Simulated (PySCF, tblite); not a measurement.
**C₂H₆ClF₃Ge₂: geometry, infrared bands and NMR shifts**

What infrared bands and NMR shifts should C₂H₆ClF₃Ge₂ (`[CH3][Ge@@H]([Cl])[GeH2][C](F)(F)F`) show?

Computed with tblite 0.8.0 and PySCF 2.14.0, with density-fitted response routines of our own, on a single molecule in the gas phase. Atoms count from 0, in the outputs and in this text.

## 1. The starting structure

14 atoms, charge 0, multiplicity 1; geometry from: force field or distance geometry start.

Bonds of the start (Å): C0–Ge1 1.96, Ge1–Cl2 2.17, Ge1–Ge3 2.41, Ge3–C4 1.96, C4–F5 1.37, C4–F6 1.37, C4–F7 1.38, C0–H8 1.12, C0–H9 1.11, C0–H10 1.10, Ge1–H11 1.54, Ge3–H12 1.53, Ge3–H13 1.55.

## 2. Optimising the geometry with GFN2-xTB

What the job is given:

```
{"job": {"kind": "relax", "xc": "GFN2-xTB", "basis": "xTB"}, "charge": 0, "multiplicity": 1}
C     -1.630400    -1.110100    -0.169300
Ge    -1.329700     0.804000     0.123800
Cl    -1.677800     1.240200     2.220000
Ge     0.988800     1.127000    -0.453500
C      1.920100    -0.392900     0.355200
F      1.738000    -0.459300     1.714400
F      3.237800    -0.305600    -0.024200
F      1.401600    -1.530500    -0.239500
H     -0.900200    -1.491700    -0.921600
H     -2.643700    -1.252900    -0.594000
H     -1.457200    -1.677600     0.754200
H     -2.238500     1.610800    -0.817600
H      1.524700     2.480100     0.025800
H      1.065700     0.958100    -1.996000
```

On the command line:

```console
OMP_NUM_THREADS=1 python probes_run.py task.json out
```

The driver reads the jobs from task.json and runs them one after another.

What it wrote:

```text
step      E/eV     max force
  0    -816.08773    1.745
  1    -816.25495    1.117
  2    -816.41231    0.981
  3    -816.44878    0.383
  4    -816.47320    0.322
  5    -816.48524    0.412
  6    -816.51208    0.527
  7    -816.53055    0.429
  8    -816.54830    0.307
  9    -816.55920    0.290
 10    -816.56658    0.197
 11    -816.57050    0.140
 12    -816.57287    0.114
 13    -816.57497    0.126
 14    -816.57688    0.126
 15    -816.57849    0.124
 16    -816.57990    0.118
 17    -816.58132    0.120
 18    -816.58283    0.114
 19    -816.58433    0.112
 20    -816.58575    0.124
 21    -816.58714    0.105
 22    -816.58851    0.141
 23    -816.58981    0.133
 24    -816.59106    0.106
 25    -816.59227    0.096
 26    -816.59330    0.072
 27    -816.59415    0.081
 28    -816.59504    0.077
 29    -816.59621    0.101
 30    -816.59756    0.116
 31    -816.59879    0.099
 32    -816.59980    0.088
 33    -816.60080    0.103
 34    -816.60201    0.103
 35    -816.60333    0.101
 36    -816.60440    0.067
 37    -816.60518    0.068
 38    -816.60594    0.073
 39    -816.60678    0.097
 40    -816.60751    0.081
 41    -816.60799    0.046
 42    -816.60834    0.053
 43    -816.60873    0.056
 44    -816.60919    0.064
 45    -816.60960    0.063
 46    -816.60982    0.036
 47    -816.60997    0.043
 48    -816.61010    0.038
 49    -816.61040    0.044
 50    -816.61063    0.053
 51    -816.61097    0.059
 52    -816.61126    0.063
 53    -816.61163    0.073
 54    -816.61205    0.085
 55    -816.61248    0.083
 56    -816.61279    0.061
 57    -816.61300    0.038
 58    -816.61320    0.048
 59    -816.61349    0.061
 60    -816.61390    0.073
 61    -816.61432    0.063
 62    -816.61462    0.043
 63    -816.61481    0.048
 64    -816.61507    0.064
 65    -816.61554    0.074
 66    -816.61651    0.078
 67    -816.61712    0.054
 68    -816.61743    0.048
 69    -816.61761    0.036
 70    -816.61780    0.035
 71    -816.61798    0.034
 72    -816.61818    0.029
 73    -816.61831    0.030
 74    -816.61847    0.031
 75    -816.61867    0.034
 76    -816.61889    0.036
 77    -816.61906    0.030
 78    -816.61915    0.022
 79    -816.61921    0.021
 80    -816.61927    0.022
 81    -816.61933    0.020
 82    -816.61940    0.023
 83    -816.61949    0.028
 84    -816.61961    0.030
 85    -816.61976    0.032
 86    -816.61991    0.032
 87    -816.62004    0.030
 88    -816.62014    0.024
 89    -816.62025    0.025
 90    -816.62037    0.029
 91    -816.62053    0.034
 92    -816.62077    0.042
 93    -816.62114    0.062
 94    -816.62163    0.065
 95    -816.62207    0.052
 96    -816.62214    0.057
 97    -816.62232    0.020
 98    -816.62235    0.017
 99    -816.62239    0.014
100    -816.62246    0.021
101    -816.62254    0.019
102    -816.62261    0.017
103    -816.62265    0.014
104    -816.62268    0.015
105    -816.62272    0.022
106    -816.62280    0.030
107    -816.62292    0.036
108    -816.62305    0.026
109    -816.62312    0.012
110    -816.62314    0.012
111    -816.62316    0.012
112    -816.62320    0.016
113    -816.62326    0.021
114    -816.62336    0.022
115    -816.62346    0.020
116    -816.62353    0.018
117    -816.62358    0.021
118    -816.62361    0.020
119    -816.62365    0.017
120    -816.62369    0.016
121    -816.62376    0.025
122    -816.62387    0.034
123    -816.62405    0.049
124    -816.62429    0.051
125    -816.62452    0.041
126    -816.62472    0.038
127    -816.62493    0.049
128    -816.62532    0.071
129    -816.62609    0.125
130    -816.62730    0.186
131    -816.62884    0.192
132    -816.62989    0.170
133    -816.62573    0.285
134    -816.63195    0.069
135    -816.63119    0.220
136    -816.63295    0.059
137    -816.63344    0.061
138    -816.63443    0.058
139    -816.63474    0.045
140    -816.63496    0.048
141    -816.63538    0.038
142    -816.63571    0.055
143    -816.63609    0.059
144    -816.63657    0.049
145    -816.63739    0.044
146    -816.63780    0.043
147    -816.63801    0.059
148    -816.63823    0.027
149    -816.63832    0.021
150    -816.63842    0.026
151    -816.63846    0.021
152    -816.63849    0.012
153    -816.63850    0.007
```

Relaxation path: (not every step is listed)

| step | energy from step 0 (eV) | largest force (eV/Å) |
| --- | --- | --- |
| 0 | 0.0000 | 1.7445 |
| 1 | -0.1672 | 1.1172 |
| 2 | -0.3246 | 0.9810 |
| 3 | -0.3611 | 0.3832 |
| 4 | -0.3855 | 0.3221 |
| 5 | -0.3975 | 0.4122 |
| 6 | -0.4244 | 0.5274 |
| 7 | -0.4428 | 0.4288 |
| 8 | -0.4606 | 0.3075 |
| 22 | -0.5008 | 0.1412 |
| 36 | -0.5167 | 0.0674 |
| 50 | -0.5229 | 0.0528 |
| 64 | -0.5273 | 0.0637 |
| 78 | -0.5314 | 0.0221 |
| 92 | -0.5330 | 0.0423 |
| 106 | -0.5351 | 0.0299 |
| 120 | -0.5360 | 0.0157 |
| 134 | -0.5442 | 0.0692 |
| 148 | -0.5505 | 0.0266 |
| 149 | -0.5506 | 0.0206 |
| 150 | -0.5507 | 0.0256 |
| 151 | -0.5507 | 0.0215 |
| 152 | -0.5508 | 0.0122 |
| 153 | -0.5508 | 0.0066 |

Close pairs (by a distance rule), those that changed most:

| bond | before (Å) | after (Å) | change (Å) |
| --- | --- | --- | --- |
| Ge1–Cl2 | 2.169 | 2.103 | -0.066 |
| Ge3–C4 | 1.957 | 2.002 | +0.045 |
| Ge3–H13 | 1.554 | 1.510 | -0.044 |
| C4–F7 | 1.384 | 1.349 | -0.035 |
| C4–F6 | 1.374 | 1.341 | -0.033 |
| Ge1–Ge3 | 2.411 | 2.441 | +0.030 |
| C0–H8 | 1.116 | 1.087 | -0.029 |
| Ge3–H12 | 1.532 | 1.508 | -0.024 |

The final coordinates are the input of the step that follows.

## 3. Vibrational analysis with GFN2-xTB

What the job is given:

```
{"job": {"kind": "ir", "xc": "GFN2-xTB", "basis": "xTB"}, "charge": 0, "multiplicity": 1}
C     -1.706624    -1.175379     0.209242
Ge    -1.397986     0.754143    -0.119500
Cl    -2.271457     1.862677     1.439307
Ge     0.984821     1.265439    -0.260429
C      1.970191    -0.461691    -0.027871
F      1.597021    -1.105410     1.098192
F      3.301612    -0.312528     0.040567
F      1.728502    -1.316565    -1.043353
H     -1.256777    -1.774544    -0.578009
H     -2.771329    -1.390706     0.248655
H     -1.261500    -1.463136     1.159490
H     -2.071207     1.214993    -1.413085
H      1.611678     2.139463     0.796730
H      1.542377     1.762770    -1.572103
```

What it wrote:

```text
mode    cm-1     km/mol
  1      11.0      1.49
  2      20.5      0.40
  3      51.2      2.49
  4      89.2      1.31
  5     121.6      4.40
  6     126.0      0.33
  7     144.6      3.49
  8     157.5      1.40
  9     188.0      6.13
 10     233.5      7.05
 11     298.3     31.86
 12     316.7     15.69
 13     377.4     56.78
 14     445.6      8.91
 15     453.1      9.13
 16     559.0     22.02
 17     570.9    257.58
 18     605.0    189.21
 19     614.8    280.80
 20     638.0      2.58
 21     653.0     28.95
 22     768.9    163.96
 23     797.8    190.47
 24     831.8     76.95
 25    1010.7    187.59
 26    1028.2    218.81
 27    1108.6    129.87
 28    1309.7      9.08
 29    1436.3      2.05
 30    1439.8      1.55
 31    1771.5    380.25
 32    1911.2    290.15
 33    1984.4    499.68
 34    3005.8      9.53
 35    3014.8      6.39
 36    3019.8     12.97
```

The strongest bands and the atoms that carry them (share of the mass-weighted mode):

| cm⁻¹ | km/mol | atoms |
| --- | --- | --- |
| 571 | 257.6 | H11 63 %, H12 20 % |
| 605 | 189.2 | H11 58 %, H12 28 % |
| 615 | 280.8 | H13 84 % |
| 798 | 190.5 | H10 32 %, H8 16 %, C0 13 %, H11 11 % |
| 1028 | 218.8 | C4 70 %, F6 15 % |
| 1772 | 380.2 | H11 98 % |
| 1911 | 290.1 | H13 58 %, H12 41 % |
| 1984 | 499.7 | H12 57 %, H13 41 % |

## 4. Shielding tensors: PBE0/pcSseg-1

Settings changed since step 3:

```diff
@@ -1,2 +1,2 @@
-{"job": {"kind": "ir", "xc": "GFN2-xTB", "basis": "xTB"}, "charge": 0, "multiplicity": 1}
+{"job": {"kind": "nmr", "xc": "PBE0", "basis": "pcSseg-1"}, "charge": 0, "multiplicity": 1}
 C     -1.706624    -1.175379     0.209242
```

With the program's defaults for keys left out, this is: GIAO PBE0/pcSseg-1 NMR shielding, non-relativistic, gas phase.

What it wrote:

```text
coarse grid: 62240 points
cycle   1  E = -4991.8577832275  dE = -4.574e-01  |g| = 1.476e+00  |ddm| = 3.537e+00
cycle   2  E = -4991.6513899108  dE =  2.064e-01  |g| = 1.817e+00  |ddm| = 1.682e+00
cycle   3  E = -4992.0727593727  dE = -4.214e-01  |g| = 1.909e-01  |ddm| = 1.101e+00
cycle   4  E = -4992.0779381314  dE = -5.179e-03  |g| = 7.539e-02  |ddm| = 1.238e-01
cycle   5  E = -4992.0785535729  dE = -6.154e-04  |g| = 9.875e-03  |ddm| = 3.986e-02
cycle   6  E = -4992.0785748883  dE = -2.132e-05  |g| = 2.818e-03  |ddm| = 1.233e-02
cycle   7  E = -4992.0785767909  dE = -1.903e-06  |g| = 6.025e-04  |ddm| = 2.792e-03
final grid: 127288 points
cycle   8  E = -4992.0785821177  dE = -4.206e-08  |g| = 7.634e-04  |ddm| = 1.874e-03
cycle   9  E = -4992.0785820559  dE =  6.175e-08  |g| = 1.035e-03  |ddm| = 1.211e-03
cycle  10  E = -4992.0785822108  dE = -1.548e-07  |g| = 8.201e-05  |ddm| = 6.211e-04
cycle  11  E = -4992.0785822118  dE = -1.046e-09  |g| = 1.717e-05  |ddm| = 6.686e-05
cycle  12  E = -4992.0785822119  dE = -4.366e-11  |g| = 3.226e-06  |ddm| = 1.074e-05
converged SCF energy = -4992.0785822119

GIAO shielding tensors (ppm)
atom      isotropic    diamagn.    paramagn.     s11        s22        s33       span
  0 C      179.215     251.633     -72.418    163.068    181.483    193.094     30.026
  1 Ge    1333.511    2755.171   -1421.660   1187.731   1307.657   1505.145    317.414
  2 Cl    1012.503    1148.172    -135.670    964.642   1024.109   1048.757     84.115
  3 Ge    1547.597    2754.257   -1206.660   1478.887   1539.192   1624.711    145.825
  4 C       44.449     247.621    -203.172     35.703     40.575     57.071     21.369
  5 F      233.965     477.739    -243.775    133.280    242.790    325.824    192.545
  6 F      231.123     471.358    -240.236    137.076    233.216    323.076    186.000
  7 F      234.334     476.915    -242.581    133.708    241.913    327.381    193.673
  8 H       30.903      31.210      -0.307     25.164     28.862     38.682     13.518
  9 H       30.520      27.841       2.679     25.101     27.488     38.972     13.871
 10 H       30.301      30.935      -0.635     25.981     28.520     36.401     10.420
 11 H       25.762      27.762      -2.000     18.765     21.081     37.441     18.676
 12 H       27.398      27.916      -0.518     20.770     22.732     38.692     17.922
 13 H       27.372      27.960      -0.588     20.533     22.419     39.164     18.630
```

Run time: 1.8 min. Hardware: 1 thread of Arm Neoverse N1, shared host; peak memory 1.1 GiB.

The references, computed at this level on geometries of the same kind, shield at (ppm): ¹H TMS 31.72, ¹³C TMS 186.9, ¹⁹F CFCl3 170.9, ⁷³Ge GeMe4 1331, ³⁵Cl HCl 950. Their shielding less the atom's gives the shift. The references are single molecules in the gas phase, so shifts against H2O, NH3, PH3, H3PO4 or CFCl3 are not on the usual liquid scales and can be off by tens of ppm. Atoms listed in one row are averaged.

| atoms | environment | σ (ppm) | δ (ppm) |
| --- | --- | --- | --- |
| C4 | CF3 carbon | 44.4 | 142.5 |
| C0 | methyl carbon bonded to Ge | 179.2 | 7.7 |
| H11 | hydrogen on a germanium bonded to C, Cl, Ge | 25.76 | 5.95 |
| H13 | hydrogen on a germanium bonded to C, Ge | 27.37 | 4.34 |
| H12 | hydrogen on a germanium bonded to C, Ge | 27.40 | 4.32 |
| H8, H9, H10 | hydrogen on a methyl carbon bonded to Ge | 30.57 | 1.14 |
| Ge1 | germanium bonded to C, Cl, Ge, H | 1334 | -3 |
| Ge3 | germanium bonded to C, Ge, 2 H | 1548 | -217 |
| Cl2 | chlorine bonded to Ge | 1013 | -63 |
| F5, F6, F7 | fluorine of a CF3 group | 233.1 | -62.2 |

Charges from the same density, by scheme (e):

| atoms | Mulliken | IAO | Hirshfeld | ESP fit |
| --- | --- | --- | --- | --- |
| C0 | -0.53 | -0.67 | -0.20 | -0.57 |
| Ge1 | 0.37 | 0.61 | 0.31 | 0.42 |
| Cl2 | -0.32 | -0.30 | -0.15 | -0.21 |
| Ge3 | 0.18 | 0.32 | 0.22 | 0.01 |
| C4 | 0.54 | 0.59 | 0.17 | 0.40 |
| F5, F6, F7 | -0.27 | -0.28 | -0.10 | -0.17 |

Mayer bond orders: C0–Ge1 1.03, Ge1–Cl2 0.95, Ge1–Ge3 0.91, Ge3–C4 0.80, C4–F5 0.94, C4–F6 0.97, C4–F7 0.94.

Orbitals, density, ELF and potential are computed afterwards from the orbital file.

Frontier orbitals at PBE0/pcSseg-1, with the share of their density that lies nearest to each atom:

| orbital | energy (eV) | lies on |
| --- | --- | --- |
| HOMO | -8.42 | Cl2 32 %; Ge3 21 %; Ge1 15 % |
| LUMO | -0.71 | Ge1 25 %; Ge3 18 %; Cl2 15 % |

ELF in a plane through or near 6 of the atoms.

Values, 10 rows by 14 columns:
```
0.00 0.00 0.00 0.00 0.00 0.00 0.00 0.00 0.00 0.00 0.00 0.00 0.00 0.00
0.00 0.00 0.00 0.00 0.01 0.01 0.00 0.00 0.01 0.06 0.04 0.00 0.00 0.00
0.00 0.00 0.00 0.02 0.10 0.17 0.11 0.07 0.07 0.22 0.24 0.04 0.00 0.00
0.00 0.00 0.00 0.05 0.33 0.21 0.23 0.74 0.16 0.26 0.17 0.05 0.00 0.00
0.00 0.00 0.01 0.02 0.23 0.50 0.19 0.78 0.68 0.19 0.11 0.01 0.00 0.00
0.00 0.01 0.51 0.84 0.55 0.90 0.19 0.14 0.69 0.83 0.80 0.83 0.00 0.00
0.00 0.00 0.53 0.84 0.45 0.41 0.04 0.01 0.53 0.33 0.99 0.99 0.04 0.00
0.00 0.00 0.06 0.17 0.02 0.04 0.01 0.00 0.19 0.28 0.19 0.17 0.00 0.00
0.00 0.00 0.00 0.00 0.00 0.00 0.00 0.00 0.01 0.01 0.00 0.00 0.00 0.00
0.00 0.00 0.00 0.00 0.00 0.00 0.00 0.00 0.00 0.00 0.00 0.00 0.00 0.00
```
The map spans 11.6 Å across and 9.3 Å up, centred on the molecule. Atoms in the plane (x, y in Å): C0 (1.9, -0.9), Ge1 (1.3, 1.0), Ge3 (-1.2, 1.1), C4 (-1.9, -0.7), F6 (-3.2, -0.8), H9 (3.0, -1.0).

On the surface of density 0.002 e/bohr³ the electrostatic potential runs from -0.58 V near F6 to 1.59 V near Ge3.

## 5. Outcome

| quantity | value |
| --- | --- |
| strongest single infrared mode (GFN2-xTB) | 1984 cm⁻¹, 500 km/mol |
| zero-point energy (GFN2-xTB) | 44.5 kcal/mol |
| ¹³C shifts against TMS (PBE0/pcSseg-1) | 142.5, 7.7 ppm |
| ¹H shifts against TMS (PBE0/pcSseg-1, means over atoms taken as alike) | 5.95, 4.34, 4.32, 1.14 ppm |
| ⁷³Ge shifts against GeMe4 (PBE0/pcSseg-1) | -3, -217 ppm |
| ³⁵Cl shifts against HCl (PBE0/pcSseg-1) | -63 ppm |
| ¹⁹F shifts against CFCl3 (PBE0/pcSseg-1, means over atoms taken as alike) | -62.2 ppm |
| surface potential, least and greatest | -0.58 V and 1.59 V |

**Reading.** Relaxing lowered the energy by 0.551 eV in 153 steps; the close pair that moved most is Ge1–Cl2, from 2.169 to 2.103 Å. All 36 modes are real, so the xTB geometry is a minimum. The strongest single mode, at 1984 cm⁻¹, moves mainly H12 and H13. GFN2-xTB is a fitted tight-binding method: band positions and strengths are rough. Its intensities can rank the bands wrongly. At PBE0/pcSseg-1: The widest tensor belongs to Ge1: span 317 ppm, with a paramagnetic part of -1422 ppm. At PBE0/pcSseg-1, counted by nearest atom on the grid, the HOMO lies on Cl2 32 %; Ge3 21 %, the LUMO on Ge1 25 %; Ge3 18 %. Spin-orbit coupling is left out, which matters for shieldings and couplings at and beside the heavy atoms.
